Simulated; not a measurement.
# LaP: how the settings move a single-point run

How sensitive is a single-point run of LaP to its settings? A reference run comes first, then five runs with altered input.

Computed with an electronic-structure code (reference: DFT, PBE, plane waves, PAW, unless a step's input says otherwise).

4 further runs of the same task are left out: 4 that didn't finish.

### Step 1. The structure to begin with

Symmetry: Fm-3m, No. 225, cubic system. The conventional cell has a = 6.075 Å, b = 6.075 Å, c = 6.075 Å, α = 90.00°, β = 90.00°, γ = 90.00°. La (site symmetry m-3m) has 6 P at 3.04 Å as nearest neighbours. Around P (site symmetry m-3m) lie 6 La at 3.04 Å.

As a file:

```cif
data_structure
_symmetry_space_group_name_H-M 'P 1'
_symmetry_Int_Tables_number 1
_cell_length_a 4.2956
_cell_length_b 4.2956
_cell_length_c 4.2956
_cell_angle_alpha 60.000
_cell_angle_beta 60.000
_cell_angle_gamma 60.000
_cell_volume 56.05
loop_
_atom_site_label
_atom_site_type_symbol
_atom_site_fract_x
_atom_site_fract_y
_atom_site_fract_z
_atom_site_occupancy
La1 La 0.00000 0.00000 0.00000 1
P1 P 0.50000 0.50000 0.50000 1
```

### Step 2. Reference

input.yaml

```yaml
crystal:
  lattice:
    - [0.0, 3.0374386999, 3.0374386999]
    - [3.0374386999, 0.0, 3.0374386999]
    - [3.0374386999, 3.0374386999, 0.0]
  atoms:
    - { symbol: La, position: [0.0, 0.0, 0.0] }
    - { symbol: P, position: [0.5, 0.5, 0.5] }
kpoints:
  mp_grid: { grid: [6, 6, 6] }
hamiltonian:
  xc: pbe
scf:
  occupations: { method: fermi_dirac, width: 0.02 }
  n_extra_bands: 4
output:
  forces: true
  stress: true
  eigenvalues: true
```

Run with:

```
$ dft run input.yaml --threads 4 --pin off --max-ram 3686MiB --backend cpu --events-out ev --progress --plain --runs-dir out
```

### Step 3. Changed: mixing.ndim 30

input.yaml, as its differences from that of step 2:

```diff
@@ -15,2 +15,4 @@
   n_extra_bands: 4
+  mixing: { ndim: 30 }
+  max_iter: 97
 output:
```

### Step 4. Changed: preconditioner kerker

input.yaml, as its differences from that of step 2:

```diff
@@ -15,2 +15,3 @@
   n_extra_bands: 4
+  mixing: { preconditioner: kerker }
 output:
```

### Step 5. Changing settings: mp_grid.grid [3, 3, 3]

input.yaml, as its differences from that of step 2:

```diff
@@ -9,3 +9,3 @@
 kpoints:
-  mp_grid: { grid: [6, 6, 6] }
+  mp_grid: { grid: [3, 3, 3] }
 hamiltonian:
```

### Step 6. Variant: pseudopotentials.kind nc

input.yaml, as its differences from that of step 2:

```diff
@@ -12,2 +12,3 @@
   xc: pbe
+  pseudopotentials: { kind: nc }
 scf:
```

### Step 7. Variant: xc pbesol

input.yaml, as its differences from that of step 2:

```diff
@@ -11,3 +11,3 @@
 hamiltonian:
-  xc: pbe
+  xc: pbesol
 scf:
```

Q: Predict the outcome of this session. Wanted: for each run, ending; energy change; pressure; gap; force.

As calculated:

| run | ending | energy change | pressure (GPa) | gap (eV) | force (eV/Å) | cycles | time |
| --- | --- | --- | --- | --- | --- | --- | --- |
| reference | converged | 0 | -0.7 | 0.00 | 0.00 | 6 | 2.7 s |
| 1: mixing.ndim 30 | converged | 0.0 meV/atom | -0.7 | 0.00 | 0.00 | 6 | 2.4 s |
| 2: preconditioner kerker | converged | 0.0 meV/atom | -0.7 | 0.00 | 0.00 | 6 | 2.3 s |
| 3: mp_grid.grid [3, 3, 3] | converged | +86.5 meV/atom | 0.6 | 0.13 | 0.00 | 6 | 2.1 s |
| 4: pseudopotentials.kind nc | converged | not comparable | -0.7 | 0.00 | 0.00 | 7 | 6.5 s |
| 5: xc pbesol | converged | not comparable | -3.3 | 0.00 | 0.00 | 6 | 2.5 s |

Residual by cycle in the longest SCF loop of each run; runs are numbered as in the table. The quantity is the density residual dr2, in eV.

| cycle | reference | run 1 | run 2 | run 3 | run 4 | run 5 |
| --- | --- | --- | --- | --- | --- | --- |
| 1 | 9.7e-4 | 9.7e-4 | 9.7e-4 | 0.0265 | 0.307 | 0.0112 |
| 2 | 3.4e-4 | 3.4e-4 | 1.0e-4 | 0.00553 | 0.0462 | 0.00203 |
| 3 | 5.9e-6 | 5.9e-6 | 4.5e-6 | 7.7e-4 | 0.00433 | 1.5e-4 |
| 4 | 7.0e-7 | 7.0e-7 | 1.9e-7 | 6.6e-5 | 0.00134 | 1.2e-5 |
| 5 | 7.0e-8 | 7.0e-8 | 1.0e-8 | 2.8e-6 | 1.1e-5 | 1.1e-7 |
| 6 | 6.2e-9 | 6.2e-9 | 4.0e-10 | 1.3e-8 | 2.0e-7 | 2.4e-9 |
| 7 | - | - | - | - | 2.0e-9 | - |

**Reading.** Of the converged runs whose energies compare with the reference's, «mp_grid.grid [3, 3, 3]» moves the energy most (+86.5 meV/atom). Of the variants the dearest is «pseudopotentials.kind nc» (6.5 s), the cheapest «mp_grid.grid [3, 3, 3]» (2.1 s), on a shared host.

Timing: 6 of the runs behind this (inputs of 2 atoms) took 2.1 to 6.5 s of wall time each (median 2.5 s), on 4 threads (processor not recorded). Of these: PBE single point, 2.7 s. The program was a development build.
